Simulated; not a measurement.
This script for vertical energies of changing the electron count of CH5BClN, SMILES CB(N)Cl with the program through its Python package holds a mistake.

Script `ip_ch5bcln.py`:
```python
"""Vertical ionisation energy and electron affinity of CH5BClN."""

from dataclasses import dataclass

import dft
from ase import Atoms


@dataclass(frozen=True)
class RunConfig:
    basis_set: str = "def2-SVPD"
    xc: str = "hf"


cfg = RunConfig()


def energy(molecule, charge=0, unpaired=0):
    calc = (
        molecule.calculation()
        .basis(gaussian=cfg.basis_set)
        .functional(cfg.xc)
        .stress()
    )
    if charge:
        calc = calc.charge(charge)
    if unpaired:
        calc = calc.spin("collinear", total=unpaired)
    report = calc.run(threads=1, pin="off").report
    if report["published_state_doubts"]:
        print("  doubts:", report["published_state_doubts"])
    return report["free_energy_ev"]


def main() -> None:
    atoms = Atoms(["C", "B", "N", "Cl", "H", "H", "H", "H", "H"], positions=[
        (0.14, 0.9985, -0.6455),
        (-0.2924, -0.3996, -0.1074),
        (-0.0569, -0.7506, 1.337),
        (-1.0002, -1.6148, -1.2429),
        (0.8227, 0.9334, -1.5048),
        (0.5421, 1.6694, 0.1514),
        (-0.7957, 1.5513, -1.027),
        (-0.2862, -1.7245, 1.4913),
        (1.0151, -0.7096, 1.5308),
    ])
    geometry = dft.Crystal.molecule_from_ase(atoms)

    # total-energy differences at one geometry
    parent = energy(geometry, 0, 0)
    cation = energy(geometry, 1, 1)
    print(f"E(N)   = {parent:.5f} eV")
    print(f"E(N-1) = {cation:.5f} eV  (1 unpaired)")
    print(f"vertical ionisation energy {cation - parent:.3f} eV")
    anion = energy(geometry, -1, 1)
    print(f"E(N+1) = {anion:.5f} eV  (1 unpaired)")
    print(f"vertical electron affinity {parent - anion:.3f} eV" + ("" if anion < parent else " (unbound in this basis)"))
    print(f"fundamental gap IP - EA = {cation + anion - 2 * parent:.3f} eV")


if __name__ == "__main__":
    main()
```

```console
$ python ip_ch5bcln.py
Traceback (most recent call last):
  File "ip_ch5bcln.py", line 62, in <module>
    main()
    ~~~~^^
  File "ip_ch5bcln.py", line 50, in main
    parent = energy(geometry, 0, 0)
  File "ip_ch5bcln.py", line 29, in energy
    report = calc.run(threads=1, pin="off").report
             ~~~~~~~~^^^^^^^^^^^^^^^^^^^^^^
  ...
dft.RefusalError: invalid value for `basis.gaussian`: such a run doesn't read output.stress; remove what it names
$ echo $?
1
```
(Library frames cut from the traceback.)

Find the fault and give the corrected script.

The fault: a molecule has no stress. The change:

```diff
--- before
+++ after
@@ -22,3 +22,2 @@
         .functional(cfg.xc)
-        .stress()
     )
```

With that change:

```console
$ python ip_ch5bcln.py
E(N)   = -15762.82924 eV
E(N-1) = -15753.37135 eV  (1 unpaired)
vertical ionisation energy 9.458 eV
E(N+1) = -15761.14183 eV  (1 unpaired)
vertical electron affinity -1.687 eV (unbound in this basis)
fundamental gap IP - EA = 11.145 eV
```

Notes:
- Total energies depend on the basis set; only differences at equal settings carry meaning.
- The geometry is a force-field or estimated start, not a minimum of this method, and the basis set is short of its limit. All parts are taken at fixed geometry, without zero-point energy. At an unrelaxed start these energies can be a whole eV from those at the minimum, and a small affinity can change sign.
- Hartree-Fock leaves correlation out, so bond, atomisation and ionisation energies come out well too low.
- A negative electron affinity means that the anion is unbound here; its size hangs on the basis and tends to about zero as the basis grows, and so does its part in any gap built on it.
- Wall time of the script: 11 s on 1 thread of Arm Neoverse V2, on a shared host, peak memory 0.37 GiB.
